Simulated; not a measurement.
# CsMn: a trial structure relaxed, part 3 of 4

Aim: relax CsMn from this start, nickel arsenide type (P6_3/mmc, No. 194), and see where it ends.

DFT PBE, scalar-relativistic, plane waves, PAW. Earlier steps stand in the parts before.

**4. The relaxation**

input.yaml reads:

```yaml
crystal:
  lattice:
    - [3.863311341, 0.0, 0.0]
    - [-1.9316556705, 3.345725764, 0.0]
    - [0.0, 0.0, 12.4785914687]
  atoms:
    - { symbol: Cs, position: [0.0, 0.0, 0.0] }
    - { symbol: Cs, position: [0.0, 0.0, 0.5] }
    - { symbol: Mn, position: [0.3333333333, 0.6666666667, 0.25], spin: 4.97 }
    - { symbol: Mn, position: [0.6666666667, 0.3333333333, 0.75], spin: 4.97 }
basis:
  ecutwfc: 420
kpoints:
  mp_grid: { grid: [12, 12, 4] }
hamiltonian:
  xc: pbe
scf:
  occupations: { method: gaussian, width: 0.1 }
output:
  forces: true
  stress: true
  eigenvalues: true
  populations: true
magnetization:
  spin_polarized: true
relax:
  adjacent_minimum: "off"
  f_tol: 0.01
  max_steps: 80
  cell: { stress_tol: 0.05 }
```

The run is started by

```
> dft run input.yaml --threads 1 --pin off --max-ram 2560MiB --backend cpu --events-out ev --progress --plain --runs-dir out
```

Standard output:

```text
Warning: RAYON_NUM_THREADS=1 ignored (pool sized by the plan → 1); use --threads N
Engine: dft, x86_64-unknown-linux-gnu
Pseudopotentials: kind: paw
Pseudopotential: Cs, paw, valence charge 9, recommended cutoff 420 eV (normal), Cs.paw
Pseudopotential: Mn, paw, valence charge 15, recommended cutoff 420 eV (normal), Mn.paw
Functional definition: PBE
  parameter kappa = 0.804
  parameter beta = 0.06672455060314922
  exchange = pbe_x(kappa = kappa, mu = beta*pi^2/3)
  correlation = pbe_c(beta = beta)
Crystal: 4 atoms, lattice volume = 161.293 Å³
Basis set: ecut = 420 eV, 3149 PW (Γ), exchange–correlation on 54×54×180 points (8 copies of the dense FFT grid, shifted against one another)
Bands: 35, of which v1, the nominal top of the filled ones, is band 24 counted from 1 (23 counted from 0)
Symmetry: 24 space group operations
Space group: P63/mmc (ITA 194), of the structure as read, at distance tolerance 5.4e-5 Å
Magnetic group: BNS 194.263 (UNI 1493), of the structure as read, at distance tolerance 5.4e-5 Å
k-points: 57 of 576
Non-local potential: Cs, projectors of the file, l = 0: 3, l = 1: 2, l = 2: 2, l = 3: 2
Non-local potential: Mn, projectors of the file, l = 0: 3, l = 1: 2, l = 2: 3, l = 3: 1
PAW form: soft (Blöchl's): semilocal exchange-correlation on the pseudo side does not see the compensation charge
PAW one-centre angular grid: Cs, 194 points (default); XC on 64 Gauss nodes
PAW one-centre angular grid: Mn, 590 points (default); XC on 64 Gauss nodes
Initial density: superposition of atomic densities (chi_scale 0.1, normalization cell, long waves kept (reshape's long-wave potential 0.00 eV rms))
Starting moments: Σ|m| = 9.94 μB on 2 of 4 sites
Initial wavefunctions: pseudopotential atomic-orbital guess
Functional: x = pbe(κ = 0.804, μ = 0.2195149727645171), c = pbe(β = 0.06672455060314922)
SCF iter   1: F=—  HF=-19134.182421 eV  |F-HF|=—  |Δ(HF+E_count)|=         —  Δρ=2.04e-2 (↑2.04e-2 ↓9.51e-3)  dr2=4.07e0  dr2_m=8.56e-2  M=9.736 μB ∫|m|=10.036 μB  β_m=0.30  ethr=3.10e-3  ⟨swp⟩=7.7  Hψ=18294  notcnv=0
Mixer restart at iter 1: flushing history
preconditioner: auto → Kerker (q_TF=auto, 2.229 Å⁻¹)  [metal: Δε(μ)=0.015 eV  Ē_g=7.594 eV  σ=0.100 eV  W_gap=0.08  n_scr=38 (ndim 8)  ℏωp=15.5 eV  f_vac=0.000  D(μ)=4.07/eV (n_scr^D=38)]
spin=Collinear: Kerker preconditioning applied to the charge; magnetization (m = ρ↑ − ρ↓) channel mixes plain (no charge-response kernel on spin).
SCF iter   2: F=—  HF=-19133.660164 eV  |F-HF|=—  |Δ(HF+E_count)|=   5.22e-1  Δρ=8.83e-3 (↑8.83e-3 ↓7.24e-3)  dr2=2.00e0  dr2_m=9.25e-3  M=9.660 μB ∫|m|=10.049 μB  β_m=0.47  ethr=3.10e-3  ⟨swp⟩=2.4  Hψ=6692  notcnv=0  defer=147
SCF iter   3: F=—  HF=-19133.347361 eV  |F-HF|=—  |Δ(HF+E_count)|=   3.13e-1  Δρ=4.19e-3 (↑3.49e-3 ↓4.19e-3)  dr2=2.75e-1  dr2_m=4.30e-3  M=9.368 μB ∫|m|=9.957 μB  β_m=0.57  ethr=3.10e-3  ⟨swp⟩=2.3  Hψ=5743  notcnv=0  defer=158
SCF iter   4: F=—  HF=-19133.491577 eV  |F-HF|=—  |Δ(HF+E_count)|=         —  Δρ=5.68e-3 (↑1.78e-3 ↓5.68e-3)  dr2=3.97e-2  dr2_m=1.62e-2  M=9.011 μB ∫|m|=9.798 μB  β_m=0.57  ethr=5.73e-4  ⟨swp⟩=2.5  Hψ=6380  notcnv=0  defer=155
SCF iter   5: F=—  HF=-19133.589898 eV  |F-HF|=—  |Δ(HF+E_count)|=   9.83e-2  Δρ=4.69e-3 (↑1.96e-3 ↓4.69e-3)  dr2=2.01e-2  dr2_m=1.49e-2  M=8.888 μB ∫|m|=9.748 μB  β_m=0.27  ethr=8.27e-5  ⟨swp⟩=2.0  Hψ=5620  notcnv=0  defer=155
SCF iter   6: F=—  HF=-19133.666070 eV  |F-HF|=—  |Δ(HF+E_count)|=   7.62e-2  Δρ=3.07e-3 (↑1.78e-3 ↓3.07e-3)  dr2=4.62e-3  dr2_m=8.31e-3  M=8.788 μB ∫|m|=9.710 μB  β_m=0.74  ethr=4.18e-5  ⟨swp⟩=2.0  Hψ=5914  notcnv=0  defer=155
SCF iter   7: F=—  HF=-19133.740608 eV  |F-HF|=—  |Δ(HF+E_count)|=   7.45e-2  Δρ=6.21e-4 (↑2.34e-4 ↓6.21e-4)  dr2=8.60e-4  dr2_m=1.01e-4  M=8.585 μB ∫|m|=9.631 μB  β_m=0.87  ethr=9.63e-6  ⟨swp⟩=2.5  Hψ=8166  notcnv=0  defer=166
SCF iter   8: F=—  HF=-19133.743195 eV  |F-HF|=—  |Δ(HF+E_count)|=   2.59e-3  Δρ=1.50e-4 (↑1.41e-4 ↓1.50e-4)  dr2=1.47e-4  dr2_m=1.25e-5  M=8.545 μB ∫|m|=9.600 μB  β_m=0.94  ethr=1.79e-6  ⟨swp⟩=2.0  Hψ=7368  notcnv=0  defer=165
SCF iter   9: F=—  HF=-19133.743297 eV  |F-HF|=—  |Δ(HF+E_count)|=   1.02e-4  Δρ=5.97e-5 (↑3.52e-5 ↓5.97e-5)  dr2=8.95e-6  dr2_m=1.01e-6  M=8.558 μB ∫|m|=9.590 μB  β_m=0.97  ethr=3.07e-7  ⟨swp⟩=2.0  Hψ=5651  notcnv=0  defer=165
SCF iter  10: F=—  HF=-19133.743320 eV  |F-HF|=—  |Δ(HF+E_count)|=   2.34e-5  Δρ=1.90e-5 (↑1.90e-5 ↓1.61e-5)  dr2=1.99e-6  dr2_m=4.92e-8  M=8.560 μB ∫|m|=9.593 μB  β_m=0.98  ethr=1.86e-8  ⟨swp⟩=2.5  Hψ=6623  notcnv=0  defer=165
SCF iter  11: F=—  HF=-19133.743321 eV  |F-HF|=—  |Δ(HF+E_count)|=   2.40e-7  Δρ=1.22e-5 (↑5.36e-6 ↓1.22e-5)  dr2=4.55e-7  dr2_m=3.16e-8  M=8.561 μB ∫|m|=9.593 μB  β_m=0.99  ethr=4.15e-9  ⟨swp⟩=2.1  Hψ=6814  notcnv=0  defer=165
SCF iter  12: F=—  HF=-19133.743321 eV  |F-HF|=—  |Δ(HF+E_count)|=   6.57e-7  Δρ=3.80e-6 (↑1.34e-6 ↓3.80e-6)  dr2=4.90e-8  dr2_m=3.98e-9  M=8.561 μB ∫|m|=9.593 μB  β_m=1.00  ethr=9.49e-10  ⟨swp⟩=2.2  Hψ=5632  notcnv=0  defer=165
SCF iter  13: F=-19133.743321 eV  HF=-19133.743321 eV  |F-HF|=1.52e-8  |Δ(HF+E_count)|=   4.79e-8  Δρ=2.45e-6 (↑4.94e-7 ↓2.45e-6)  dr2=1.87e-8  dr2_m=1.62e-9  M=8.561 μB ∫|m|=9.593 μB  ethr=1.02e-10  ⟨swp⟩=8.5  Hψ=17007  notcnv=0
SCF 1 converged in 13 iterations: F = -19133.743321 eV  dr2 = 1.87e-8
relax step   1: F+E_penalty+E_count = -19133.74332127 eV  Δ(F+E_penalty+E_count) = +0.000e0 eV  max|allowed force component| = 3.469e-17 eV/Å  Δτ_max = 0.0000 Å  P = +0.126 GPa  Ω = 161.293 Å³  (13 SCF iters, dr2 threshold 1.00e-7 eV, accepted)
[... 16 lines left out ...]
relax step   2: F+E_penalty+E_count = -19133.74433937 eV  Δ(F+E_penalty+E_count) = -1.018e-3 eV  max|allowed force component| = 5.435e-17 eV/Å  Δτ_max = 0.0000 Å  P = +0.122 GPa  Ω = 161.887 Å³  energy of the carried Pulay correction = -5.223e-5 eV  (7 SCF iters, dr2 threshold 1.13e-7 eV, accepted)
[... 15 lines left out ...]
relax step   3: F+E_penalty+E_count = -19133.74923228 eV  Δ(F+E_penalty+E_count) = -4.893e-3 eV  max|allowed force component| = 4.973e-17 eV/Å  Δτ_max = 0.0000 Å  P = +0.067 GPa  Ω = 167.995 Å³  energy of the carried Pulay correction = -5.770e-4 eV  (9 SCF iters, dr2 threshold 9.62e-8 eV, accepted)
[... 15 lines left out ...]
relax step   4: F+E_penalty+E_count = -19133.74953398 eV  Δ(F+E_penalty+E_count) = -3.017e-4 eV  max|allowed force component| = 7.163e-17 eV/Å  Δτ_max = 0.0000 Å  P = +0.026 GPa  Ω = 169.477 Å³  energy of the carried Pulay correction = -6.984e-4 eV  (9 SCF iters, dr2 threshold 2.37e-8 eV, accepted)
[... 17 lines left out ...]
relax step   5: F+E_penalty+E_count = -19133.74953586 eV  Δ(F+E_penalty+E_count) = -1.881e-6 eV  max|allowed force component| = 6.165e-17 eV/Å  Δτ_max = 0.0000 Å  P = +0.000 GPa  Ω = 170.759 Å³  energy of the carried Pulay correction = -8.036e-4 eV  (11 SCF iters, accepted)
[... 16 lines left out ...]
relax step   6: F+E_penalty+E_count = -19133.75030277 eV  Δ(F+E_penalty+E_count) = -7.669e-4 eV  max|allowed force component| = 6.165e-17 eV/Å  Δτ_max = 0.0000 Å  P = +0.000 GPa  Ω = 170.759 Å³  stress off target by 3.77e-3 GPa  SCF on the basis re-selected at this cell (its energy is not comparable with the rows above)  (10 SCF iters)
basis re-selected at this cell: Δ(F+E_penalty+E_count) = -7.669e-4 eV, ΔP = +0.000 GPa vs the last step (what re-selecting the basis moved, of the pressure what is left beyond the Pulay correction that the steps carried, after the strain that the cell walked since its last selection, with what the two solves' SCF thresholds leave and, on support functions, any second-order correction that the steps lacked; it is no measure of the basis error at this ecutwfc). This SCF's stress stands 3.77e-3 GPa from its target on what of the cell is left free (relax.cell.stress_tol is 5.00e-2 GPa) and its largest allowed force component is 6.17e-17 eV/Å (relax.f_tol is 1.00e-2 eV/Å): within both
SCF converged after 10 iterations
Magnetization: 8.6086 μB (28.3043 up, 19.6957 down)
Absolute magnetization: 9.6287 μB (∫|ρ↑−ρ↓|, with the PAW one-centre terms)
Spin contamination: 0.5627 ħ² per cell (⟨S²⟩ above its minimum at these occupations)
Per-site moments (μB) at R_I (Å): [(-0.08509989994120282, 1.5916407881240742), (-0.08509989994120243, 1.5916407881240742), (4.545037343396208, 1.5916407881240742), (4.545037343396209, 1.5916407881240742)]
Free energy (F): -19133.750303 eV
Harris-Foulkes:  -19133.750303 eV  (|F-HF|=7.28e-12)
Internal energy: -19133.711617 eV  (E = F + TS)
E sigma→0 (E₀):  -19133.730960 eV
Entropy (-TS):   -0.038686 eV (-9.671 meV/atom)
Fermi energy:    6.283851 eV
--- Per-component energies (eV) ---
  E_band       = -856.342726
  E_kinetic    = 876.895379
  E_local      = -6390.271541  (includes V_loc(G=0)·N_el)
  E_nonlocal   = 568.923341
  E_hartree    = 2639.793100
  E_xc         = -565.128600
  E_vxc        = -529.393306  (∫ρ·V_xc dr)
  E_paw        = -12748.378702  (= ΣΔE_a)
  E_vpaw       = -662.083238  (= ΣTr[D̂ρ^β])
  E_aug_tail   = -0.000022  (compensation charges beyond the density's cutoff)
  E_ewald      = -3515.544573
  E_smearing   = -0.038686  (= −TS)
  E_closure    = 0.000000  (closes the sum)
  Σ components = -19133.750303   (vs F -19133.750303, Δ=0.00e0)
--- Forces (eV/Å), atoms counted from 1 ---
  atom   1  Cs     0.00000000     0.00000000     0.00000000
  atom   2  Cs     0.00000000     0.00000000    -0.00000000
  atom   3  Mn     0.00000000     0.00000000    -0.00000000
  atom   4  Mn     0.00000000    -0.00000000     0.00000000
  max |Σ_I F_I| component: 9.25e-18 eV/Å
--- Stress (GPa, compression-positive) ---
        0.002372      -0.000000       0.000000
       -0.000000       0.002372       0.000000
        0.000000       0.000000      -0.003775
  P = ⅓ Tr σ = 0.0003 GPa (0.003 kbar)
--- Band table (eV; the first three rows and the last of 114) ---
  k-point 0 ↑: bands = ["-75.7604", "-75.7604", "-44.5321", "-44.5321", "-44.5321", "-44.5321", "-44.4700", "-44.4700", "-17.1709", "-17.1700", "-4.0653", "-3.9823", "-3.2915", "-3.2915", "-3.2910", "-3.2910", "2.1702", "2.7407", "3.0276", "3.0810", "3.0810", "3.0885", "3.0885", "3.1955", "3.1955", "3.2099", "3.2099", "3.4279", "5.2061", "6.9865", "7.7870", "8.2513", "9.7853", "9.7853", "9.9704"]
[... 3 lines left out ...]
--- Relaxed structure (5 steps of the walk, 5 accepted, 1 SCFs on fresh bases) ---
  F+E_penalty+E_count = -19133.75030277 eV   max|allowed force component| = 6.165e-17 eV/Å   (the final SCF, on the basis selected at the relaxed cell)
  cell:  # Å, volume = 170.7590 Å³
    - [3.9908287431768024, -2.1642163684414628e-33, 2.847653116370345e-36]
    - [-1.9954143715884012, 3.4561590737442343, -6.672816103426988e-34]
    - [9.197990207732342e-36, -2.4834573560877323e-33, 12.380175121743626]
  atoms:
    - { symbol: Cs, position: [-8.666881904998748e-34, 1.6357739131401675e-33, -1.6472184286297693e-83] }
    - { symbol: Cs, position: [-8.445175620011678e-34, 1.0985109270061536e-33, 0.5] }
    - { symbol: Mn, position: [0.3333333333333333, 0.6666666666666666, 0.25] }
    - { symbol: Mn, position: [0.6666666666666666, 0.3333333333333333, 0.75] }
--- Löwdin populations: 4 sites ---
  site symbol       q [e]    m [muB]
     0     Cs      8.7053    -0.1590
     1     Cs      8.7053    -0.1590
     2     Mn     14.9063     4.6444
     3     Mn     14.9063     4.6444
  spilling = 0.016186 (of n_electrons = 48.000000)
```

Wall time 3.2 min (1 thread of Intel Xeon 6975P-C (Granite Rapids), shared host); peak memory 0.81 GiB.

Relaxation path:

| step | energy from step 1 (eV/cell) | largest force component (eV/Å) | pressure (GPa) | volume (Å³) |
| --- | --- | --- | --- | --- |
| 1 | 0.0000 | 0.0000 | 0.13 | 161.29 |
| 2 | -0.0010 | 0.0000 | 0.12 | 161.89 |
| 3 | -0.0059 | 0.0000 | 0.07 | 168.00 |
| 4 | -0.0062 | 0.0000 | 0.03 | 169.48 |
| 5 | -0.0062 | 0.0000 | 0.00 | 170.76 |
| 6 | -0.0070 | 0.0000 | 0.00 | 170.76 |

Step 1 is the start. Step 6 repeats the geometry before it on a plane-wave basis chosen anew for that cell, so its energy need not be comparable with the rows above.

|  | before | after | change |
| --- | --- | --- | --- |
| a (Å) | 3.863 | 3.991 | +3.3 % |
| b (Å) | 3.863 | 3.991 | +3.3 % |
| c (Å) | 12.479 | 12.380 | -0.8 % |
| volume (Å³/atom) | 40.32 | 42.69 | +5.9 % |
| shortest distance (Å) | 3.835 | 3.859 | +0.6 % |
| space group (0.01 Å) | P6_3/mmc | P6_3/mmc | same |

The run keeps the 24 symmetry operations of the start, so it could not have lowered the symmetry.

Site by site:

```
atom  moment in the atom's sphere (μB)  Löwdin electrons
 Cs1                             -0.09              8.71
 Cs2                             -0.09              8.71
 Mn3                              4.55             14.91
 Mn4                              4.55             14.91
```

The Löwdin counts miss 0.78 of the 48 electrons, which the atomic orbitals do not span, so they are no charges.

(Continued in part 4 of 4.)
